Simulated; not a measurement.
# FeSi (Pm-3m): energies of magnetic orders

Aim: at the geometry relaxed with parallel moments, start FeSi (Pm-3m) in several magnetic orders and compare their energies.

Computed with an electronic-structure code (DFT r²SCAN, scalar-relativistic, plane waves, PAW, unless a step's input says otherwise).

## Step 1: Starting point

The structure is cubic, space group Pm-3m (No. 221). The conventional cell has a = 2.727 Å, b = 2.727 Å, c = 2.727 Å, α = 90.00°, β = 90.00°, γ = 90.00°. Around Fe (site symmetry m-3m) lie 8 Si at 2.36 Å. Around Si (site symmetry m-3m) lie 8 Fe at 2.36 Å.

Structure file:

```
CELL_PARAMETERS angstrom
2.72703 0.00000 0.00000
0.00000 2.72703 0.00000
0.00000 0.00000 2.72703
ATOMIC_POSITIONS crystal
Fe 0.00000 0.00000 0.00000
Si 0.50000 0.50000 0.50000
```

An earlier run at r²SCAN left this cell at 10.140 Å³/atom and 0.04 GPa (16×16×16 mesh).

## Step 2: Ferromagnetic, larger cell

Input file input.yaml:

```yaml
crystal:
  lattice:
    - [0.0, 2.7270295647, 2.7270295647]
    - [2.7270295647, 0.0, 2.7270295647]
    - [2.7270295647, 2.7270295647, 0.0]
  atoms:
    - { symbol: Fe, position: [0.0, 0.0, 0.0], spin: 2.5 }
    - { symbol: Si, position: [0.25, 0.25, 0.25] }
    - { symbol: Fe, position: [0.5, 0.5, 0.5], spin: 2.5 }
    - { symbol: Si, position: [0.75, 0.75, 0.75] }
basis:
  ecutwfc: 500
  ecutrho_ratio: 4
kpoints:
  mp_grid: { grid: [12, 12, 12] }
hamiltonian:
  xc: r2scan
scf:
  occupations: { method: gaussian, width: 0.05 }
  lower_state_search: "off"
output:
  forces: true
  stress: true
  eigenvalues: true
  populations: true
magnetization:
  spin_polarized: true
```

Run with:

```bash
$ dft run input.yaml --threads 2 --pin off --max-ram 5120MiB --backend cpu --events-out ev --progress --plain --runs-dir out
```

Output, shortened:

```text
Warning: RAYON_NUM_THREADS=2 ignored (pool sized by the plan → 2); use --threads N
[...]
Pseudopotentials: kind: paw
Pseudopotential: Fe, paw, valence charge 16, recommended cutoff 500 eV (meta_gga), Fe.paw
Pseudopotential: Si, paw, valence charge 4, recommended cutoff 500 eV (meta_gga), Si.paw
Functional definition: r2SCAN
[...]
Crystal: 4 atoms, lattice volume = 40.560 Å³
Basis set: ecut = 500 eV, 965 PW (Γ), exchange–correlation on 120×120×120 points (64 copies of the dense FFT grid, shifted against one another)
Bands: 27, of which v1, the nominal top of the filled ones, is band 20 counted from 1 (19 counted from 0)
Symmetry: 96 space group operations
Space group: Pm-3m (ITA 221), of the structure as read, at distance tolerance 3.4e-5 Å
Magnetic group: BNS 221.92 (UNI 1594), of the structure as read, at distance tolerance 3.4e-5 Å
k-points: 72 of 1728
[...]
Starting moments: Σ|m| = 5 μB on 2 of 4 sites
[...]
SCF iter   1: F=-10249.236375 eV  HF=-10249.511781 eV  |F-HF|=2.75e-1  |Δ(HF+E_count)|=         —  Δρ=8.25e-2 (↑6.28e-2 ↓8.25e-2)  dr2=1.66e0  dr2_τ=1.30e-1  dr2_m=1.75e0  M=2.608 μB ∫|m|=3.308 μB  β_m=0.30  ethr=3.10e-3  ⟨swp⟩=5.9  Hψ=16973  notcnv=0
[...]
spin=Collinear: Kerker preconditioning applied to the charge; magnetization (m = ρ↑ − ρ↓) channel mixes plain (no charge-response kernel on spin).
[...]
spin-set hold released at iteration 15 (site moments contracting): the magnetisation degrees of freedom join the quasi-Newton model from the next iteration; the mixer history was flushed
[...]
WARN: the starting moments were not kept: the SCF closed with an absolute magnetisation of 3.4e-6 μB, where they sum to 5 μB in size (2 sites). That is at most 0.1 of that sum. Measured as dr2_m measures the in/out step, that magnetisation stands 1.9e-12 eV from none, at or under the [...]
this state was not tested for a lower state beside it, because the mixer in use, unlike msr1, does not test its closes by its own steps (another_mixer; see scf.mixing.algorithm and scf.lower_state_search)
SCF converged after 30 iterations
Magnetization: -0.0000 μB (20.0000 up, 20.0000 down)
Absolute magnetization: 0.0000 μB (∫|ρ↑−ρ↓|, with the PAW one-centre terms)
Spin contamination: 0.0000 ħ² per cell (⟨S²⟩ above its minimum at these occupations)
Per-site moments (μB) at R_I (Å): [(-5.046104955769647e-7, 0.9741917129593355), (-2.476902593806137e-7, 0.9741917129593355), (-5.046104956445299e-7, 0.9741917129593353), (-2.4769025939127877e-7, 0.9741917129593353)]
Free energy (F): -10250.993550 eV
[...]
E sigma→0 (E₀):  -10250.993175 eV
Entropy (-TS):   -0.000750 eV (-0.188 meV/atom)
Fermi energy:    19.171978 eV
[...]
--- Forces (eV/Å), atoms counted from 1 ---
  atom   1  Fe     0.00000000    -0.00000000     0.00000000
  atom   2  Si    -0.00000000     0.00000000     0.00000000
  atom   3  Fe     0.00000000    -0.00000000     0.00000000
  atom   4  Si     0.00000000     0.00000000     0.00000000
[...]
--- Stress (GPa, compression-positive) ---
        0.127992      -0.000000      -0.000000
        0.000000       0.127992      -0.000000
       -0.000000      -0.000000       0.127992
  P = ⅓ Tr σ = 0.1280 GPa (1.280 kbar)
--- Band table (eV; the first three rows and the last of 144) ---
[... band rows left out ...]
[...]
--- Löwdin populations: 4 sites ---
  site symbol       q [e]    m [muB]
     0     Fe     15.8464    -0.0000
     1     Si      3.8479    -0.0000
     2     Fe     15.8464    -0.0000
     3     Si      3.8479    -0.0000
  spilling = 0.015284 (of n_electrons = 40.000000)
```

Run time: 31 s. Hardware: 2 threads of Arm Neoverse V1, shared host; peak memory 0.56 GiB.

In short: volume 10.140 Å³/atom, pressure 0.13 GPa, metallic, no moment left.

## Step 3: Antiferromagnetic, propagation vector (1/2, 1/2, 1/2)

input.yaml: that of step 2 with these lines changed.

```diff
@@ -8,3 +8,3 @@
     - { symbol: Si, position: [0.25, 0.25, 0.25] }
-    - { symbol: Fe, position: [0.5, 0.5, 0.5], spin: 2.5 }
+    - { symbol: Fe, position: [0.5, 0.5, 0.5], spin: -2.5 }
     - { symbol: Si, position: [0.75, 0.75, 0.75] }
```

Run with:

```bash
$ dft run input.yaml --threads 2 --pin off --max-ram 5120MiB --backend cpu --events-out ev --progress --plain --runs-dir out
```

Output, shortened:

```text
Warning: RAYON_NUM_THREADS=2 ignored (pool sized by the plan → 2); use --threads N
[...]
[... 4 set-up lines as earlier in the session ...]
[...]
Crystal: 4 atoms, lattice volume = 40.560 Å³
Basis set: ecut = 500 eV, 965 PW (Γ), exchange–correlation on 120×120×120 points (64 copies of the dense FFT grid, shifted against one another)
Bands: 27, of which v1, the nominal top of the filled ones, is band 20 counted from 1 (19 counted from 0)
Symmetry: 48 space group operations
Space group: Fm-3m (ITA 225), of the structure as read, at distance tolerance 3.4e-5 Å
Magnetic group: BNS 225.121 (UNI 1623), of the structure as read, at distance tolerance 3.4e-5 Å
k-points: 72 of 1728
[...]
Starting moments: Σ|m| = 5 μB on 2 of 4 sites
Starting magnetic order: antiferromagnet; a translation exchanges its spin sublattices: spin-degenerate at every k-point
[...]
WARN: the starting moments were not kept: the SCF closed with an absolute magnetisation of 2.6e-5 μB, where they sum to 5 μB in size (2 sites). That is at most 0.1 of that sum. Measured as dr2_m measures the in/out step, that magnetisation stands 4.0e-10 eV from none, at or under the [...]
Per-site moments (μB) at R_I (Å): [(1.089802401691988e-5, 0.9741917129593355), (-1.7856048773429023e-17, 0.9741917129593355), (-1.0898024016919878e-5, 0.9741917129593353), (1.785604877342898e-17, 0.9741917129593353)]
Free energy (F): -10250.993550 eV
[...]
E sigma→0 (E₀):  -10250.993175 eV
Entropy (-TS):   -0.000750 eV (-0.188 meV/atom)
Fermi energy:    19.171978 eV
[...]
--- Forces (eV/Å), atoms counted from 1 ---
  atom   1  Fe    -0.00000000     0.00000000    -0.00000000
  atom   2  Si    -0.00000000    -0.00000000     0.00000000
  atom   3  Fe     0.00000000    -0.00000000     0.00000000
  atom   4  Si    -0.00000000     0.00000000    -0.00000000
[...]
--- Stress (GPa, compression-positive) ---
        0.127989      -0.000000      -0.000000
        0.000000       0.127989       0.000000
        0.000000       0.000000       0.127989
  P = ⅓ Tr σ = 0.1280 GPa (1.280 kbar)
--- Band table (eV; the first three rows and the last of 144) ---
[... band rows left out ...]
[...]
--- Löwdin populations: 4 sites ---
  site symbol       q [e]    m [muB]
     0     Fe     15.8464     0.0000
     1     Si      3.8479     0.0000
     2     Fe     15.8464    -0.0000
     3     Si      3.8479     0.0000
  spilling = 0.015284 (of n_electrons = 40.000000)
```

Run time: 18 s. Hardware: 2 threads of Arm Neoverse V1, shared host; peak memory 0.55 GiB.

Read off: volume 10.140 Å³/atom, pressure 0.13 GPa, a metal on this mesh, no moment left.

In this order, neighbours among magnetic atoms: 0 of 6 parallel, 12 of 12 parallel (shell by shell, nearest first).

## Step 4: Ferromagnetic, larger cell

Input file input.yaml:

```yaml
crystal:
  lattice:
    - [0.0, 2.7270295647, 2.7270295647]
    - [0.0, -2.7270295647, 2.7270295647]
    - [2.7270295647, 0.0, 0.0]
  atoms:
    - { symbol: Fe, position: [0.0, 0.0, 0.0], spin: 2.5 }
    - { symbol: Si, position: [0.5, 0.0, 0.5] }
    - { symbol: Fe, position: [0.5, 0.5, 0.0], spin: 2.5 }
    - { symbol: Si, position: [1.0, 0.5, 0.5] }
basis:
  ecutwfc: 500
  ecutrho_ratio: 4
kpoints:
  mp_grid: { grid: [10, 10, 12] }
hamiltonian:
  xc: r2scan
scf:
  occupations: { method: gaussian, width: 0.05 }
  lower_state_search: "off"
output:
  forces: true
  stress: true
  eigenvalues: true
  populations: true
magnetization:
  spin_polarized: true
```

Run with:

```bash
$ dft run input.yaml --threads 2 --pin off --max-ram 5120MiB --backend cpu --events-out ev --progress --plain --runs-dir out
```

Output, shortened:

```text
Warning: RAYON_NUM_THREADS=2 ignored (pool sized by the plan → 2); use --threads N
[...]
[... 4 set-up lines as earlier in the session ...]
[...]
Crystal: 4 atoms, lattice volume = 40.560 Å³
Basis set: ecut = 500 eV, 1021 PW (Γ), exchange–correlation on 120×120×80 points (64 copies of the dense FFT grid, shifted against one another)
Bands: 27, of which v1, the nominal top of the filled ones, is band 20 counted from 1 (19 counted from 0)
Symmetry: 32 space group operations
[... 1 set-up line as earlier in the session ...]
Magnetic group: BNS 221.92 (UNI 1594), of the structure as read, at distance tolerance 3.4e-5 Å
k-points: 147 of 1200
[...]
Starting moments: Σ|m| = 5 μB on 2 of 4 sites
[...]
Free energy (F): -10250.995871 eV
[...]
E sigma→0 (E₀):  -10250.995287 eV
Entropy (-TS):   -0.001168 eV (-0.292 meV/atom)
Fermi energy:    19.225239 eV
[...]
--- Forces (eV/Å), atoms counted from 1 ---
  atom   1  Fe     0.00000000     0.00000000     0.00000000
  atom   2  Si    -0.00000000    -0.00000000    -0.00000000
  atom   3  Fe     0.00000000     0.00000000    -0.00000000
  atom   4  Si    -0.00000000     0.00000000     0.00000000
[...]
--- Stress (GPa, compression-positive) ---
       -0.070172       0.000000       0.000000
        0.000000       0.040900       0.000000
       -0.000000       0.000000       0.040900
  P = ⅓ Tr σ = 0.0039 GPa (0.039 kbar)
--- Band table (eV; the first three rows and the last of 294) ---
[... band rows left out ...]
[...]
--- Löwdin populations: 4 sites ---
  site symbol       q [e]    m [muB]
     0     Fe     15.8479     0.0003
     1     Si      3.8473    -0.0001
     2     Fe     15.8479     0.0003
     3     Si      3.8473    -0.0001
  spilling = 0.015238 (of n_electrons = 40.000000)
```

It took 1.7 min on 2 threads of Arm Neoverse V1, shared host; peak memory 0.62 GiB.

In short: volume 10.140 Å³/atom, pressure 0.00 GPa, a metal on this mesh, no moment left.

## Step 5: Antiferromagnetic, propagation vector (0, 1/2, 1/2)

input.yaml: that of step 4 with these lines changed.

```diff
@@ -8,3 +8,3 @@
     - { symbol: Si, position: [0.5, 0.0, 0.5] }
-    - { symbol: Fe, position: [0.5, 0.5, 0.0], spin: 2.5 }
+    - { symbol: Fe, position: [0.5, 0.5, 0.0], spin: -2.5 }
     - { symbol: Si, position: [1.0, 0.5, 0.5] }
```

Run with:

```bash
$ dft run input.yaml --threads 2 --pin off --max-ram 5120MiB --backend cpu --events-out ev --progress --plain --runs-dir out
```

Output, shortened:

```text
Warning: RAYON_NUM_THREADS=2 ignored (pool sized by the plan → 2); use --threads N
[...]
[... 4 set-up lines as earlier in the session ...]
[...]
Crystal: 4 atoms, lattice volume = 40.560 Å³
Basis set: ecut = 500 eV, 1021 PW (Γ), exchange–correlation on 120×120×80 points (64 copies of the dense FFT grid, shifted against one another)
Bands: 27, of which v1, the nominal top of the filled ones, is band 20 counted from 1 (19 counted from 0)
Symmetry: 16 space group operations
Space group: P4/mmm (ITA 123), of the structure as read, at distance tolerance 3.4e-5 Å
Magnetic group: BNS 123.349 (UNI 1009), of the structure as read, at distance tolerance 3.4e-5 Å
k-points: 147 of 1200
[...]
Starting moments: Σ|m| = 5 μB on 2 of 4 sites
Starting magnetic order: antiferromagnet; a translation exchanges its spin sublattices: spin-degenerate at every k-point
[...]
WARN: the starting moments were not kept: the SCF closed with an absolute magnetisation of 1.8e-4 μB, where they sum to 5 μB in size (2 sites). That is at most 0.1 of that sum. Measured as dr2_m measures the in/out step, that magnetisation stands 2.6e-8 eV from none, at or under the [...]
Per-site moments (μB) at R_I (Å): [(8.324758319580202e-5, 0.9741917129593355), (-5.938289133610719e-17, 0.9741917129593355), (-8.324758319580202e-5, 0.9741917129593355), (5.938289133610719e-17, 0.9741917129593355)]
Free energy (F): -10250.995871 eV
[...]
E sigma→0 (E₀):  -10250.995287 eV
Entropy (-TS):   -0.001168 eV (-0.292 meV/atom)
Fermi energy:    19.225238 eV
[...]
--- Forces (eV/Å), atoms counted from 1 ---
  atom   1  Fe     0.00000000    -0.00000000     0.00000000
  atom   2  Si     0.00000000     0.00000000     0.00000000
  atom   3  Fe     0.00000000    -0.00000000    -0.00000000
  atom   4  Si     0.00000000     0.00000000     0.00000000
[...]
--- Stress (GPa, compression-positive) ---
       -0.069993       0.000000       0.000000
        0.000000       0.041011       0.000000
        0.000000       0.000000       0.041011
  P = ⅓ Tr σ = 0.0040 GPa (0.040 kbar)
--- Band table (eV; the first three rows and the last of 294) ---
[... band rows left out ...]
[...]
--- Löwdin populations: 4 sites ---
  site symbol       q [e]    m [muB]
     0     Fe     15.8480     0.0001
     1     Si      3.8473    -0.0000
     2     Fe     15.8480    -0.0001
     3     Si      3.8473    -0.0000
  spilling = 0.015238 (of n_electrons = 40.000000)
```

Run time: 43 s. Hardware: 2 threads of Arm Neoverse V1, shared host; peak memory 0.6 GiB.

Result: volume 10.140 Å³/atom, pressure 0.00 GPa, metallic, no moment left.

In this order, neighbours among magnetic atoms: 2 of 6 parallel, 4 of 12 parallel (shell by shell, nearest first).

(Part 1 of 2 ends here.)
